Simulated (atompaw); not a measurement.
# Pseudopotential generation for tellurium: PAW (atompaw), PBE

Aim: build the potential from the settings below, then test how well it stands in for the atom: scattering, ghost states and the plane-wave cutoff that it needs.

Program: atompaw 4.2.0.5. Reference atom: PBE, scalar-relativistic, spherical and spin-unpolarised. All values are calculated.

### 1 The atom and the settings

The settings as typed:

- element: tellurium (Te, Z = 52)
- type: PAW
- frozen core: [Kr]
- valence charge: 16
- reference configuration: 4d10 5s2 5p3.5 (charge +0.5)
- partial waves: 5s (bound): rc 1.70 bohr; 5s channel at -0.05 Ry: rc 1.70 bohr; 5p (bound): rc 1.70 bohr; 5p channel at -0.25 Ry: rc 1.70 bohr; 4d (bound): rc 1.00 bohr; 4d channel at -1.35 Ry: rc 1.70 bohr
- local potential: bessel scheme, radius 1.50 bohr
- core correction: smooth core density matched at 1.60 bohr
- augmentation charge: besselshape compensation charge, radius 1.60 bohr; PAW radius 1.70 bohr; waves and projectors: custom rrkj gramschmidtortho

An earlier all-electron run gives the scale for the radii.

All-electron outer shells of the reference configuration (PBE, scalar-relativistic, ld1.x):

```csv
shell,level (eV),outermost node (bohr),outermost maximum (bohr)
4s,-168.73,0.38,0.70
4p,-118.75,0.38,0.74
4d,-45.98,0.36,0.81
5s,-19.14,0.91,1.80
5p,-9.69,1.00,2.14
```

### 2 Generation

Te.input

```
Te 52
GGA-PBE scalarrelativistic loggrid 1500 logderivrange -5 5 251
5 5 4 0 0 0
5 1 3.5
0 0 0
c
c
c
c
v
c
c
c
v
c
v
2
1.70 1.60 1.50 1.60
y
-0.05
n
y
-0.25
n
y
-1.35
n
custom rrkj gramschmidtortho besselshape
bessel
1.70
1.70
1.70
1.70
1.00
1.70
PWSCFOUT
UPFDX 0.0125d0 UPFXMIN -7.d0 UPFZMESH 52.d0
END
```

Launch:

```
atompaw < Te.input > Te.log
```

The output, the file Te (summary file):

```text
 Completed calculations for Te (AE)

 Exchange-correlation type: GGA, Perdew-Burke-Ernzerhof

 Radial integration grid is logarithmic 
 r0 =   1.6774151E-04 h =   8.7225585E-03   n =      1500 rmax =   8.0000000E+01

 Scalar relativistic calculation

 AEatom converged in  27 iterations
   nz     =  52.00
   delta  =       8.235919823067E-17

 All Electron Orbital energies:         
  n  l      occupancy      energy
  1  0      2.0000000E+00 -2.3250328E+03
  2  0      2.0000000E+00 -3.5681405E+02
  3  0      2.0000000E+00 -7.1263700E+01
  4  0      2.0000000E+00 -1.2401282E+01
  5  0      2.0000000E+00 -1.4066387E+00
  2  1      6.0000000E+00 -3.2033317E+02
  3  1      6.0000000E+00 -5.9406458E+01
  4  1      6.0000000E+00 -8.7278085E+00
  5  1      3.5000000E+00 -7.1207618E-01
  3  2      1.0000000E+01 -4.1483140E+01
  4  2      1.0000000E+01 -3.3796094E+00

 Total energy
   Total                    :   -13588.67683184138150

 ---
 Completed calculations for Te (SC)

 Exchange-correlation type: GGA, Perdew-Burke-Ernzerhof

 Radial integration grid is logarithmic 
 r0 =   1.6774151E-04 h =   8.7225585E-03   n =      1500 rmax =   8.0000000E+01

 Scalar relativistic calculation

 SCatom converged in   1 iterations
   nz     =  52.00
   delta  =       3.311317273492E-17

 Valence Electron Orbital energies:         
  n  l      occupancy      energy
   5  0      2.0000000E+00 -1.4066387E+00
   5  1      3.5000000E+00 -7.1207618E-01
   4  2      1.0000000E+01 -3.3796094E+00

 Total energy
   Total                    :   -13588.67683184067391
   Valence                  :     -511.68592622213561

 PAW parameters: 
       lmax =            2
         rc =    1.7079302234444003     
        irc =         1059
   rc_shape =    1.6067574612453746     
    rc_vloc =    1.5115772873059228     
    rc_core =    1.6067574612453746     
   Vloc: truncated form - Vps(r)=A.sin(qr)/r for r<rc
   Projector type: RRKJ pseudization + Gram-Schmidt ortho.
   Bessel compensation charge shape zeroed at   1.6068E+00

 Number of basis functions     6
 No.   n  nodes  l      Energy         Cp coeff         Occ
  1    5    4    0   -0.1406639E+01  0.1000000E+01  0.2000000E+01
  2  999    5    0   -0.5000000E-01  0.5246754E-02  0.0000000E+00
  3    5    3    1   -0.7120762E+00  0.1000000E+01  0.3500000E+01
  4  999    4    1   -0.2500000E+00  0.7858268E-03  0.0000000E+00
  5    4    1    2   -0.3379609E+01  0.1000000E+01  0.1000000E+02
  6  999    2    2   -0.1350000E+01  0.1242317E+00  0.0000000E+00

 Eigenvalues of overlap operator (in the basis of projectors):
    1        1.29516503E-01
    2        1.54150137E+00
    3        3.39642759E+00
    4        3.60678120E+00
    5        6.64285276E+00
    6        1.36240181E+01

 Orbital leakage outside PAW augmentation regions
   orb  is_core?  %out_of_sphere
   1 0    T           0.00
   2 0    T           0.00
   3 0    T           0.00
   4 0    T           0.28
   5 0    F          67.55
   2 1    T           0.00
   3 1    T           0.00
   4 1    T           0.80
   5 1    F          83.93
   3 2    T           0.00
   4 2    F           4.95

 Summary of PAW energies
   Total valence energy     :   -511.68594602882291
   Smooth energy            :    215.70780428726658
   One center               :   -727.39375031608949
   Smooth kinetic           :    134.23759422683798
   Vloc energy              :     46.97895385578902
   Smooth exch-corr         :    -23.66110378279138
   One-center xc            :   -327.11885960152296
```

Run time: 1.5 s. Hardware: 1 thread of Intel Xeon 6975P-C, shared host.

Partial waves on a coarse radial grid (AE all-electron, PS pseudo):

```csv
r (bohr),5s AE,5s PS,4d AE,4d PS
0.065,-0.1607,0.0098,-0.1702,0.0033
0.131,-0.0284,0.0205,-0.4920,0.0262
0.196,0.2165,0.0324,-0.5959,0.0827
0.262,0.2539,0.0466,-0.4578,0.1817
0.327,0.1207,0.0632,-0.1819,0.3176
0.392,-0.0716,0.0829,0.1364,0.4805
0.458,-0.2459,0.1063,0.4397,0.6561
0.523,-0.3587,0.1331,0.6877,0.8194
0.588,-0.4043,0.1636,0.8750,0.9563
0.654,-0.3890,0.1984,1.0039,1.0563
0.719,-0.3267,0.2361,1.0778,1.1123
0.785,-0.2309,0.2777,1.1090,1.1295
0.850,-0.1179,0.3214,1.1065,1.1159
0.915,0.0030,0.3672,1.0797,1.0820
0.981,0.1258,0.4152,1.0354,1.0355
1.046,0.2412,0.4631,0.9808,0.9808
1.112,0.3491,0.5117,0.9188,0.9188
1.177,0.4442,0.5585,0.8545,0.8545
1.242,0.5272,0.6033,0.7897,0.7897
1.308,0.5990,0.6461,0.7251,0.7251
1.373,0.6577,0.6846,0.6637,0.6637
1.438,0.7052,0.7187,0.6054,0.6054
1.504,0.7427,0.7483,0.5498,0.5498
1.569,0.7701,0.7718,0.4988,0.4988
1.635,0.7894,0.7897,0.4509,0.4509
1.700,0.8008,0.8008,0.4076,0.4076
```

### 3 Logarithmic derivatives

Taken from the files of the generation run. The phase is arctan(r·u′/u) with u = r·R, unwrapped, with energies in Ry. A pole is an energy at which the radial function vanishes at the test radius. The pseudo phase is shifted by a multiple of π to meet the all-electron one at the reference energy. Levels narrower than the energy grid can be missing from the poles. The last column is the largest difference on the grid between −1 and +1 Ry.

```tsv
channel	radius (bohr)	reference (Ry)	poles AE	poles PS	window around the reference with phases within 0.05 rad (Ry)	largest difference near zero (rad)
s	1.71	-1.41	none	1.10	below 1.1	0.008
p	1.71	-0.71	none	-2.81	above -2.7	0.002
d	1.71	-3.38	-2.75	-2.76, 2.77	below 0.8	0.069
```

Phases (rad) along the scan:

```csv
E (Ry),d AE,d PS,s AE,s PS
-5.00,1.151,1.143,1.200,1.198
-4.52,1.018,1.010,1.164,1.162
-4.04,0.582,0.571,1.118,1.117
-3.56,-0.901,-0.902,1.058,1.057
-3.08,-1.452,-1.452,0.976,0.975
-2.60,-1.607,-1.607,0.858,0.857
-2.12,-1.683,-1.683,0.680,0.680
-1.64,-1.734,-1.734,0.407,0.407
-1.16,-1.774,-1.774,0.016,0.016
-0.68,-1.810,-1.811,-0.418,-0.418
-0.20,-1.846,-1.851,-0.765,-0.765
0.28,-1.886,-1.900,-0.998,-0.998
0.76,-1.931,-1.971,-1.149,-1.151
1.24,-1.986,-2.110,-1.252,-4.383
1.72,-2.057,-2.580,-1.326,-4.463
2.20,-2.153,-4.184,-1.381,-4.519
2.68,-2.291,-4.673,-1.424,-4.561
3.16,-2.499,-4.818,-1.458,-4.596
3.64,-2.814,-4.897,-1.487,-4.624
4.12,-3.235,-4.955,-1.511,-4.648
4.60,-3.652,-5.005,-1.532,-4.669
```

### 4 Plane-wave convergence, by spherical Bessel functions

A separate test, outside the generator: the pseudo-atom's Hamiltonian at the reference potential is diagonalised in spherical Bessel functions j_l(qr) that vanish at 20 bohr, with q² up to the cutoff.

All-electron valence levels (Ry): 5s -1.4066, 5p -0.7121, 4d -3.3796. The lowest levels of each channel (Ry) by cutoff; the last column sums, over occupied levels, occupation times the distance from the level at 400 Ry. A positive value at high cutoff is not a bound level.

```csv
cutoff (Ry),s #1,p #1,p #2,d #1,f #1,Σ f·Δε (mRy)
8,-1.3805,-0.7184,-0.0892,-0.7476,0.0336,26393.1
15,-1.4055,-0.7198,-0.0913,-1.2830,0.0336,20993.2
25,-1.4063,-2.5581,-0.7118,-1.5620,0.0336,18175.9
40,-1.4066,-2.7971,-0.7121,-2.5567,0.0336,8227.5
55,-1.4067,-2.8262,-0.7121,-3.1850,0.0336,1944.6
80,-1.4067,-2.8328,-0.7121,-3.3475,0.0336,319.2
110,-1.4067,-2.8354,-0.7121,-3.3780,0.0336,14.5
140,-1.4067,-2.8366,-0.7121,-3.3784,0.0336,9.9
160,-1.4067,-2.8368,-0.7121,-3.3789,0.0336,5.4
230,-1.4067,-2.8372,-0.7121,-3.3793,0.0336,1.2
260,-1.4067,-2.8372,-0.7121,-3.3794,0.0336,0.6
350,-1.4067,-2.8373,-0.7121,-3.3794,0.0336,0.1
400,-1.4067,-2.8373,-0.7121,-3.3794,0.0336,0.0
```

The sum stays within 10 mRy from 140 Ry and within 1 mRy from 260 Ry. The sum leaves out empty levels, which can need more. Ghost test: ghost state, bound below the all-electron valence or empty levels of the same l: p at -38.6 eV.

### 5 Summary of results

| quantity | value |
| --- | --- |
| cutoffs for 10 and 1 mRy, occupied levels | 140 Ry and 260 Ry |
| bound ghosts | p at -38.60 eV |
| largest phase difference near zero energy, channels read | 0.069 rad |
| lowest eigenvalue of the overlap (Bessel basis) | 0.131 (d) |
| share of valence orbitals outside the PAW sphere | 5s 68 %, 5p 84 %, 4d 5 % |
| UPF file | written |

What this shows: It has a bound ghost (p), a state that the atom doesn't have, and that rules the file out. It counts as very hard, with 140 Ry needed at the looser tolerance. The slowest occupied level is 4d: taken alone it needs 140 Ry to come within 1 mRy, against 21 Ry for 5p. Of the channels read, d scatters worst near zero energy, by up to 0.07 rad. The pseudo curves have poles with no partner nearby in the atom's: s at 1.10 Ry, p at -2.81 Ry. At positive energy that is a spurious or a displaced resonance. All of this concerns the isolated atom, not yet a solid.
